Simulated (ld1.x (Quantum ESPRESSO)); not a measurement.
**At: generating and testing a TM potential**

Do these settings give a usable potential? It is generated, then checked for transferability, scattering, ghosts and hardness.

Method: ld1.x (Quantum ESPRESSO) 7.5, PBE, scalar-relativistic.

### Step 1. The atom and the settings

The settings as typed:

```json
{"element": "astatine (At, Z = 85)", "type": "norm-conserving Troullier–Martins (Kleinman–Bylander form)", "frozen core": "[Xe] 4f14", "valence charge": "17", "reference configuration": "5d10 6s2 6p5", "partial waves": "6s (bound): rc 1.45 bohr; 6p (bound): rc 2.25 bohr; 5d (bound): rc 1.60 bohr", "local potential": "the d channel", "core correction": "Bessel-smoothed model core, default radius (core density twice the valence density)"}
```

The nodes and maxima of the atom's own shells, from an earlier all-electron run, set the scale for the radii.

All-electron outer shells of the reference configuration (PBE, scalar-relativistic, ld1.x):

| shell | level (eV) | outermost node (bohr) | outermost maximum (bohr) |
| --- | --- | --- | --- |
| 5s | -186.52 | 0.43 | 0.74 |
| 5p | -116.83 | 0.46 | 0.82 |
| 5d | -39.62 | 0.49 | 0.97 |
| 6s | -19.37 | 0.93 | 1.70 |
| 6p | -6.67 | 1.07 | 2.19 |

### Step 2. The generation run

At.in

```
 &input
   title='At', zed=85., rel=1, dft='PBE', iswitch=3,
   config='[Xe] 4f14 5d10 6s2 6p5',
   nld=3, rlderiv=2.45, eminld=-5.0, emaxld=5.0, deld=0.02
 /
 &inputp
   pseudotype=2, tm=.true., lloc=2,
   nlcc=.true., new_core_ps=.true.,
   file_pseudopw='At.UPF', file_wfcaegen='ae.wfc', file_wfcncgen='nc.wfc', file_beta='beta', file_chi='chi'
 /
3
6S  1  0   2.00   0.00  1.45  1.45  0.0
6P  2  1   5.00   0.00  2.25  2.25  0.0
5D  3  2  10.00   0.00  1.60  1.60  0.0
 &test
   configts(1)='5d10 6s2 6p5'
 /
```

The run is started by

```sh
$ ld1.x < At.in > At.out
```

What the program wrote to At.out (without the banner and most projector matrices):

```text
     Program LD1 v.7.5
     --------------------------- All-electron run ----------------------------

     At
     scalar relativistic calculation

     atomic number is 85.00
     dft =PBE   lsd =0 sic =0 latt =0  beta=0.20 tr2=1.0E-14
     Exchange-correlation= PBE
                           (   1   4   3   4   0   0   0)
     mesh =1285 r(mesh) = 100.21809 a.u. xmin = -7.00 dx = 0.01250
     1 Ry =  13.60569312 eV, c = 137.03599908

     n l     nl                  e(Ry)          e(Ha)          e(eV)
     1 0     1S 1( 2.00)     -7051.8143     -3525.9072    -95944.8215
     2 0     2S 1( 2.00)     -1278.3993      -639.1996    -17393.5081
     2 1     2P 1( 6.00)     -1086.8586      -543.4293    -14787.4641
     3 0     3S 1( 2.00)      -311.9139      -155.9569     -4243.8047
     3 1     3P 1( 6.00)      -257.5942      -128.7971     -3504.7476
     4 0     4S 1( 2.00)       -73.4660       -36.7330      -999.5559
     4 1     4P 1( 6.00)       -55.6838       -27.8419      -757.6169
     3 2     3D 1(10.00)      -204.8386      -102.4193     -2786.9709
     5 0     5S 1( 2.00)       -13.7093        -6.8546      -186.5245
     5 1     5P 1( 6.00)        -8.5867        -4.2934      -116.8281
     4 2     4D 1(10.00)       -35.9179       -17.9590      -488.6882
     4 3     4F 1(14.00)       -14.2949        -7.1475      -194.4923
     5 2     5D 1(10.00)        -2.9123        -1.4561       -39.6237
     6 0     6S 1( 2.00)        -1.4240        -0.7120       -19.3740
     6 1     6P 1( 5.00)        -0.4900        -0.2450        -6.6669

     final scf error:  7.9E-16 reached in  26 iterations

     Etot =  -45735.860677 Ry,  -22867.930338 Ha, -622268.085087 eV

     Ekin =   52288.473810 Ry,   26144.236905 Ha,  711420.928535 eV
     Encl = -114639.010834 Ry,  -57319.505417 Ha,-1559743.201325 eV
     Eh   =   17436.947746 Ry,    8718.473873 Ha,  237241.760040 eV
     Exc  =    -822.271400 Ry,    -411.135700 Ha,  -11187.572337 eV

     normalization and overlap integrals

     s(1S/1S) =  1.000000  <r> =   0.0153  <r2> =    0.0003  r(max) =   0.0093
     s(2S/2S) =  1.000000  <r> =   0.0643  <r2> =    0.0049  r(max) =   0.0541
     s(2P/2P) =  1.000000  <r> =   0.0588  <r2> =    0.0042  r(max) =   0.0454
     s(3S/3S) =  1.000000  <r> =   0.1659  <r2> =    0.0315  r(max) =   0.1526
     s(3P/3P) =  1.000000  <r> =   0.1685  <r2> =    0.0329  r(max) =   0.1545
     s(4S/4S) =  1.000000  <r> =   0.3632  <r2> =    0.1488  r(max) =   0.3438
     s(4P/4P) =  1.000000  <r> =   0.3884  <r2> =    0.1713  r(max) =   0.3614
     s(3D/3D) =  1.000000  <r> =   0.1528  <r2> =    0.0273  r(max) =   0.1265
     s(5S/5S) =  1.000000  <r> =   0.7885  <r2> =    0.6956  r(max) =   0.7370
     s(5P/5P) =  1.000000  <r> =   0.8950  <r2> =    0.9011  r(max) =   0.8248
     s(4D/4D) =  1.000000  <r> =   0.4064  <r2> =    0.1903  r(max) =   0.3706
     s(4F/4F) =  1.000000  <r> =   0.4177  <r2> =    0.2071  r(max) =   0.3270
     s(5D/5D) =  1.000000  <r> =   1.1226  <r2> =    1.4476  r(max) =   0.9703
     s(6S/6S) =  1.000000  <r> =   1.9533  <r2> =    4.3023  r(max) =   1.7029
     s(6P/6P) =  1.000000  <r> =   2.6349  <r2> =    7.9908  r(max) =   2.1866

     ------------------------ End of All-electron run ------------------------

     --------------------- Generating NC pseudopotential ---------------------

      Generating local pot.: lloc=2, matching radius rcloc =   1.6000

      Computing core charge for nlcc:

       r > 0.78 : true rho core
      Core charge pseudized with two Bessel functions
      Integrated core pseudo-charge :  22.61

      Wfc   6S  rcut= 1.466  Using Troullier-Martins method

      Wfc   6P  rcut= 2.242  Using Troullier-Martins method

     ------------------- End of pseudopotential generation -------------------

     [... the all-electron block is printed once more ...]


     Computing logarithmic derivative in   2.46236
     Computing logarithmic derivative in   2.46236
     Computing the partial wave expansion
     R is outside the sphere for l=    0 j= 0.00
     R is outside the sphere for l=    1 j= 0.00
       no projector for channel:   2

     ---------------------- Testing the pseudopotential ----------------------

     At
     scalar relativistic calculation

     atomic number is 85.00   valence charge is 17.00
     dft =PBE   lsd =0 sic =0 latt =0  beta=0.20 tr2=1.0E-14
     mesh =1285 r(mesh) = 100.21809 xmin = -7.00 dx = 0.01250

     n l     nl             e AE (Ry)        e PS (Ry)    De AE-PS (Ry)
     3 2     5D   1(10.00)       -2.91229       -2.91230        0.00001
     1 0     6S   1( 2.00)       -1.42396       -1.42396       -0.00000
     2 1     6P   1( 5.00)       -0.49001       -0.49001        0.00000

     eps = 7.6E-15  iter = 26

     Etot =  -45735.860677 Ry,  -22867.930338 Ha, -622268.085087 eV
     Etotps =  -261.972263 Ry,    -130.986132 Ha,   -3564.314220 eV

     Ekin =      96.871010 Ry,      48.435505 Ha,    1317.997233 eV
     Encl =    -431.243832 Ry,    -215.621916 Ha,   -5867.371246 eV
     Ehrt =     161.878625 Ry,      80.939312 Ha,    2202.470892 eV
     Ecxc =     -96.422252 Ry,     -48.211126 Ha,   -1311.891577 eV
     (Ecc =     -69.358393 Ry,     -34.679197 Ha,    -943.669015 eV)
     Epseu=       6.944187 Ry,       3.472094 Ha,      94.480477 eV

     ---------------------- End of pseudopotential test ----------------------
```

It took 2.4 s on 1 thread of Neoverse-V1, shared host. This counts the later configuration tests of the new file too.

Partial waves on a coarse radial grid (AE all-electron, PS pseudo):

```tsv
r (bohr)	6p AE	6p PS	6s AE	6s PS
0.113	-0.1467	0.0023	-0.2020	0.0635
0.225	0.1101	0.0092	0.1855	0.1208
0.338	0.1952	0.0211	0.2243	0.1685
0.450	-0.0117	0.0382	-0.1329	0.2034
0.563	-0.2277	0.0613	-0.3968	0.2280
0.675	-0.3278	0.0906	-0.4300	0.2480
0.788	-0.3112	0.1274	-0.2886	0.2727
0.900	-0.2152	0.1714	-0.0642	0.3115
1.013	-0.0775	0.2236	0.1777	0.3750
1.125	0.0706	0.2824	0.3931	0.4671
1.238	0.2133	0.3475	0.5677	0.5827
1.350	0.3386	0.4150	0.6945	0.6953
1.463	0.4447	0.4825	0.7790	0.7790
1.575	0.5290	0.5449	0.8260	0.8260
1.688	0.5942	0.5994	0.8435	0.8435
1.800	0.6411	0.6423	0.8381	0.8381
1.913	0.6729	0.6730	0.8156	0.8156
2.025	0.6913	0.6913	0.7814	0.7814
2.138	0.6989	0.6989	0.7389	0.7389
2.250	0.6975	0.6975	0.6919	0.6919
2.363	0.6889	0.6889	0.6420	0.6420
2.475	0.6748	0.6748	0.5920	0.5920
2.588	0.6561	0.6561	0.5422	0.5422
2.700	0.6344	0.6344	0.4946	0.4946
2.813	0.6102	0.6102	0.4488	0.4488
2.925	0.5846	0.5846	0.4061	0.4061
```

[end of part 1 of 2]
